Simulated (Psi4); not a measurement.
# SiHCl2OF (SMILES O[Si](F)(Cl)Cl): CAM-B3LYP/def2-SVP

Aim: the vertical singlet–triplet gap of SiHCl2OF at CAM-B3LYP/def2-SVP, from 2 runs. 

The results are computed with Psi4 1.11.

### 1 The system as given

The species is SiHCl2OF (6 atoms), meant as a singlet with charge 0. As SMILES, `O[Si](F)(Cl)Cl`. The shape is that of a PBE0-D4/def2-TZVP optimisation. This is one conformer, not always the lowest.

Bond lengths: O1–Si2 1.612 Å, Si2–F3 1.579 Å, Si2–Cl4 2.026 Å, Si2–Cl5 2.011 Å, O1–H6 0.959 Å. Angles: O1–Si2–F3 111.1°, O1–Si2–Cl4 111.7°, O1–Si2–Cl5 107.8°, F3–Si2–Cl4 106.6°, F3–Si2–Cl5 108.3°, Cl4–Si2–Cl5 111.3°, Si2–O1–H6 118.9°.

### 2 Energy and gradient at CAM-B3LYP/def2-SVP

File job.in:

```
memory 2.2 GB

molecule mol {
  O     -0.507700     0.453700     1.122500
  Si     0.219500     0.013400    -0.247400
  F      1.583200    -0.726700     0.044400
  Cl    -0.921300    -1.272900    -1.319600
  Cl     0.618000     1.683900    -1.294500
  H     -0.949600    -0.215500     1.648500
  symmetry c1
}

set basis def2-SVP
set puream true
set e_convergence 1e-09
set d_convergence 1e-08
set scf_type pk
set dft_radial_points 99
set dft_spherical_points 590

result, w = gradient("cam-b3lyp", return_wfn=True)
```

The run is started by

```sh
$ psi4 job.in job.out -n 1
```

job.out:

```text
Psi4 1.11 release

gradient() will perform analytic gradient computation.

   => Loading Basis Set <=

    Name: DEF2-SVP
    Role: ORBITAL
    Keyword: BASIS

         ---------------------------------------------------------
                                   SCF
                              RKS Reference
                        1 Threads,   2098 MiB Core
         ---------------------------------------------------------

  ==> Geometry <==

    Molecular point group: c1
    Full point group: C1

    Geometry (in Angstrom), charge = 0, multiplicity = 1:

       Center              X                  Y                   Z               Mass
    ------------   -----------------  -----------------  -----------------  -----------------
         O           -0.631176905358     0.394105406495     1.704017369861    15.994914619570
         SI           0.096023094642    -0.046194593505     0.334117369861    27.976926534650
         F            1.459723094642    -0.786294593505     0.625917369861    18.998403162730
         CL          -1.044776905358    -1.332494593505    -0.738082630139    34.968852682000
         CL           0.494523094642     1.624305406495    -0.712982630139    34.968852682000
         H           -1.073076905358    -0.275094593505     2.230017369861     1.007825032230

  Running in c1 symmetry.

  Rotational constants: A =      0.10056  B =      0.06536  C =      0.05627 [cm^-1]
  Rotational constants: A =   3014.69677  B =   1959.58942  C =   1686.97089 [MHz]
  Nuclear repulsion =  382.547113407934091

  Charge       = 0
  Multiplicity = 1
  Electrons    = 66
  Nalpha       = 33
  Nbeta        = 33

  ==> Algorithm <==

  SCF Algorithm Type is PK.
  DIIS enabled.
  MOM disabled.
  Fractional occupation disabled.
  Guess Type is SAD.
  Energy threshold   = 1.00e-09
  Density threshold  = 1.00e-08
  Integral threshold = 1.00e-12

  ==> Primary Basis <==

  Basis Set: DEF2-SVP
    Blend: DEF2-SVP
    Number of shells: 39
    Number of basis functions: 87
    Number of Cartesian functions: 92
    Spherical Harmonics?: true
    Max angular momentum: 2

  ==> DFT Potential <==

   => LibXC <=

    Version 7.1.2

   => Composite Functional: CAM-B3LYP <=

    CAM-B3LYP Hyb-GGA Exchange-Correlation Functional

    Deriv               =              1
    GGA                 =           TRUE
    Meta                =          FALSE

    Exchange Hybrid     =           TRUE
    MP2 Hybrid          =          FALSE

   => Exchange Functionals <=

    0.3500         Becke 88 [omega = 0.3300]
    0.4600   Short-range recipe for B88 functional - erf [omega = 0.3300]

   => Exact (HF) Exchange <=

    0.4600            HF,LR [omega = 0.3300]
    0.1900               HF

   => Correlation Functionals <=

    0.1900   Vosko, Wilk & Nusair (VWN5)
    0.8100   Lee, Yang & Parr

   => LibXC Density Thresholds  <==

    XC_HYB_GGA_XC_CAM_B3LYP:  1.00E-14

   => Molecular Quadrature <=

    Radial Scheme          =       TREUTLER
    Pruning Scheme         =           NONE
    Nuclear Scheme         =       TREUTLER

    Blocking Scheme        =         OCTREE
    BS radius alpha        =              1
    Pruning alpha          =              1
    Radial Points          =             99
    Spherical Points       =            590
    Total Points           =         329826
    Total Blocks           =           2428
    Max Points             =            256
    Max Functions          =             83
    Weights Tolerance      =       1.00E-15

  ==> Integral Setup <==

  Using in-core PK algorithm.
   Calculation information:
      Number of atoms:                   6
      Number of AO shells:              39
      Number of primitives:             83
      Number of atomic orbitals:        92
      Number of basis functions:        87

      Integral cutoff                 1.00e-12
      Number of threads:                 1

  Performing in-core PK
  Using 21986118 doubles for integral storage.
  We computed 248133 shell quartets total.
  Whereas there are 304590 unique shell quartets.

  Computing range-separated integrals for PK
  We computed 248133 wK shell quartets total.
  Whereas there are 304590 wK unique shell quartets.

  ==> DiskJK: Disk-Based J/K Matrices <==

    J tasked:                  Yes
    K tasked:                  Yes
    wK tasked:                 Yes
    Omega:               3.300E-01
    Memory [MiB]:              978
    Schwarz Cutoff:          1E-12

  Cached 100.0% of DFT collocation blocks in 0.581 [GiB].

  Minimum eigenvalue in the overlap matrix is 1.8401772627E-02.
  Reciprocal condition number of the overlap matrix is 4.6218088724E-03.
    Using symmetric orthogonalization.

  ==> Pre-Iterations <==

  SCF Guess: Superposition of Atomic Densities via on-the-fly atomic UHF (no occupation information).

   -------------------------
    Irrep   Nso     Nmo
   -------------------------
     A         87      87
   -------------------------
    Total      87      87
   -------------------------

  ==> Iterations <==

                        Total Energy        Delta E     RMS |[F,P]|

   @RKS iter SAD: -1384.95535750077738   -1.38496e+03   0.00000e+00
   @RKS iter   1: -1385.06811341288221   -1.12756e-01   7.88431e-03 DIIS/ADIIS
   @RKS iter   2: -1384.99609472906332    7.20187e-02   9.59372e-03 DIIS/ADIIS
   @RKS iter   3: -1385.23855314318666   -2.42458e-01   5.44622e-04 DIIS/ADIIS
   @RKS iter   4: -1385.23949271259244   -9.39569e-04   1.79378e-04 DIIS/ADIIS
   @RKS iter   5: -1385.23957661327813   -8.39007e-05   7.46502e-05 DIIS
   @RKS iter   6: -1385.23959144340893   -1.48301e-05   1.58312e-05 DIIS
   @RKS iter   7: -1385.23959211933243   -6.75924e-07   4.59280e-06 DIIS
   @RKS iter   8: -1385.23959220744086   -8.81084e-08   6.58030e-07 DIIS
   @RKS iter   9: -1385.23959221001837   -2.57751e-09   1.40487e-07 DIIS
   @RKS iter  10: -1385.23959221015753   -1.39153e-10   2.94628e-08 DIIS
   @RKS iter  11: -1385.23959221016162   -4.09273e-12   1.01194e-08 DIIS
   @RKS iter  12: -1385.23959221016230   -6.82121e-13   1.88449e-09 DIIS
  Energy and wave function converged.

  ==> Post-Iterations <==

   Electrons on quadrature grid:
      Ntotal   =   65.9999995431 ; deviation = -4.569e-07

    Orbital Energies [Eh]
    ---------------------

    Doubly Occupied:

       1A   -101.587478     2A   -101.585366     3A    -66.321701
       4A    -24.773660     5A    -19.243578     6A     -9.544477
       7A     -9.542548     8A     -7.311926     9A     -7.310145
      10A     -7.305626    11A     -7.305417    12A     -7.303530
      13A     -7.303445    14A     -5.478759    15A     -3.842338
      16A     -3.842130    17A     -3.841005    18A     -1.272505
      19A     -1.112605    20A     -0.939788    21A     -0.916905
      22A     -0.670843    23A     -0.606228    24A     -0.551329
      25A     -0.549457    26A     -0.517630    27A     -0.483681
      28A     -0.454394    29A     -0.448285    30A     -0.426526
      31A     -0.407745    32A     -0.401525    33A     -0.393588

    Virtual:

      34A      0.062242    35A      0.101921    36A      0.128219
      37A      0.149311    38A      0.175929    39A      0.201240
      40A      0.353351    41A      0.435488    42A      0.436550
      43A      0.459658    44A      0.488836    45A      0.555687
      46A      0.630790    47A      0.643564    48A      0.686994
      49A      0.715020    50A      0.795366    51A      0.817803
      52A      0.826401    53A      0.827435    54A      0.829835
      55A      0.833327    56A      0.878612    57A      0.883699
      58A      0.923410    59A      0.977203    60A      1.017960
      61A      1.024156    62A      1.030604    63A      1.048047
      64A      1.056820    65A      1.109873    66A      1.142399
      67A      1.213769    68A      1.260844    69A      1.326063
      70A      1.350262    71A      1.437462    72A      1.463661
      73A      1.493860    74A      1.534786    75A      1.725364
      76A      1.799626    77A      2.263882    78A      2.741962
      79A      2.907168    80A      2.994293    81A      3.109772
      82A      3.128597    83A      3.211348    84A      3.224399
      85A      3.250812    86A      3.614946    87A      3.720074

    Final Occupation by Irrep:
              A
    DOCC [    33 ]
    NA   [    33 ]
    NB   [    33 ]

  @RKS Final Energy: -1385.23959221016230

   => Energetics <=

    Nuclear Repulsion Energy =            382.5471134079340914
    One-Electron Energy =               -2677.3864304815879223
    Two-Electron Energy =                 983.3876210491391703
    DFT Exchange-Correlation Energy =     -73.7878961856474405
    Empirical Dispersion Energy =           0.0000000000000000
    VV10 Nonlocal Energy =                  0.0000000000000000
    Total Energy =                      -1385.2395922101623000

Computation Completed

Properties will be evaluated at   0.000000,   0.000000,   0.000000 [a0]

Properties computed using the SCF density matrix

 Multipole Moments:

 ------------------------------------------------------------------------------------
     Multipole            Electronic (a.u.)      Nuclear  (a.u.)        Total (a.u.)
 ------------------------------------------------------------------------------------

 L = 1.  Multiply by 2.5417464519 to convert [e a0] to [Debye]
 Dipole X            :          1.3988017           -1.8802317           -0.4814300
 Dipole Y            :         -0.5389450            0.2176149           -0.3213302
 Dipole Z            :         -2.3650298            2.8439366            0.4789067
 Magnitude           :                                                    0.7512520

 ------------------------------------------------------------------------------------

	total time  =          9 seconds =       0.15 minutes

         ------------------------------------------------------------
                                   SCF GRAD
         ------------------------------------------------------------

  ==> Geometry <==

    Molecular point group: c1
    Full point group: C1

    Geometry (in Angstrom), charge = 0, multiplicity = 1:

       Center              X                  Y                   Z               Mass
    ------------   -----------------  -----------------  -----------------  -----------------
         O           -0.631176905358     0.394105406495     1.704017369861    15.994914619570
         SI           0.096023094642    -0.046194593505     0.334117369861    27.976926534650
         F            1.459723094642    -0.786294593505     0.625917369861    18.998403162730
         CL          -1.044776905358    -1.332494593505    -0.738082630139    34.968852682000
         CL           0.494523094642     1.624305406495    -0.712982630139    34.968852682000
         H           -1.073076905358    -0.275094593505     2.230017369861     1.007825032230

  Nuclear repulsion =  382.547113407934091

  ==> Basis Set <==

  Basis Set: DEF2-SVP
    Blend: DEF2-SVP
    Number of shells: 39
    Number of basis functions: 87
    Number of Cartesian functions: 92
    Spherical Harmonics?: true
    Max angular momentum: 2

  ==> DirectJKGrad: Integral-Direct SCF Gradients <==

    Gradient:                    1
    J tasked:                  Yes
    K tasked:                  Yes
    wK tasked:                 Yes
    Omega:               3.300E-01
    Integrals threads:           1
    Schwarz Cutoff:          1E-12

  ==> DFT Potential <==

   => LibXC <=

    Version 7.1.2

   => Composite Functional: CAM-B3LYP <=

    CAM-B3LYP Hyb-GGA Exchange-Correlation Functional

    Deriv               =              1
    GGA                 =           TRUE
    Meta                =          FALSE

    Exchange Hybrid     =           TRUE
    MP2 Hybrid          =          FALSE

   => Exchange Functionals <=

    0.3500         Becke 88 [omega = 0.3300]
    0.4600   Short-range recipe for B88 functional - erf [omega = 0.3300]

   => Exact (HF) Exchange <=

    0.4600            HF,LR [omega = 0.3300]
    0.1900               HF

   => Correlation Functionals <=

    0.1900   Vosko, Wilk & Nusair (VWN5)
    0.8100   Lee, Yang & Parr

   => LibXC Density Thresholds  <==

    XC_HYB_GGA_XC_CAM_B3LYP:  1.00E-14

   => Molecular Quadrature <=

    Radial Scheme          =       TREUTLER
    Pruning Scheme         =           NONE
    Nuclear Scheme         =       TREUTLER

    Blocking Scheme        =         OCTREE
    BS radius alpha        =              1
    Pruning alpha          =              1
    Radial Points          =             99
    Spherical Points       =            590
    Total Points           =         329826
    Total Blocks           =           2428
    Max Points             =            256
    Max Functions          =             83
    Weights Tolerance      =       1.00E-15

  -Total Gradient:
     Atom            X                  Y                   Z
    ------   -----------------  -----------------  -----------------
       1        0.002742527255    -0.004255057194    -0.006004532675
       2        0.008975675315    -0.006135424878     0.007002675590
       3       -0.016197871405     0.009127943614    -0.003623181803
       4        0.003246207165     0.003751164013     0.002796544363
       5       -0.001394093490    -0.005152822014     0.003571342044
       6        0.002623790668     0.002661197021    -0.003729141230

	total time  =          3 seconds =       0.05 minutes

    Psi4 run time: 0:00:12.03
```

It took 13 s on 1 thread of Intel Xeon 6975P-C (Granite Rapids), shared host; peak memory 0.98 GiB.

(Part 1 of 2 ends here.)
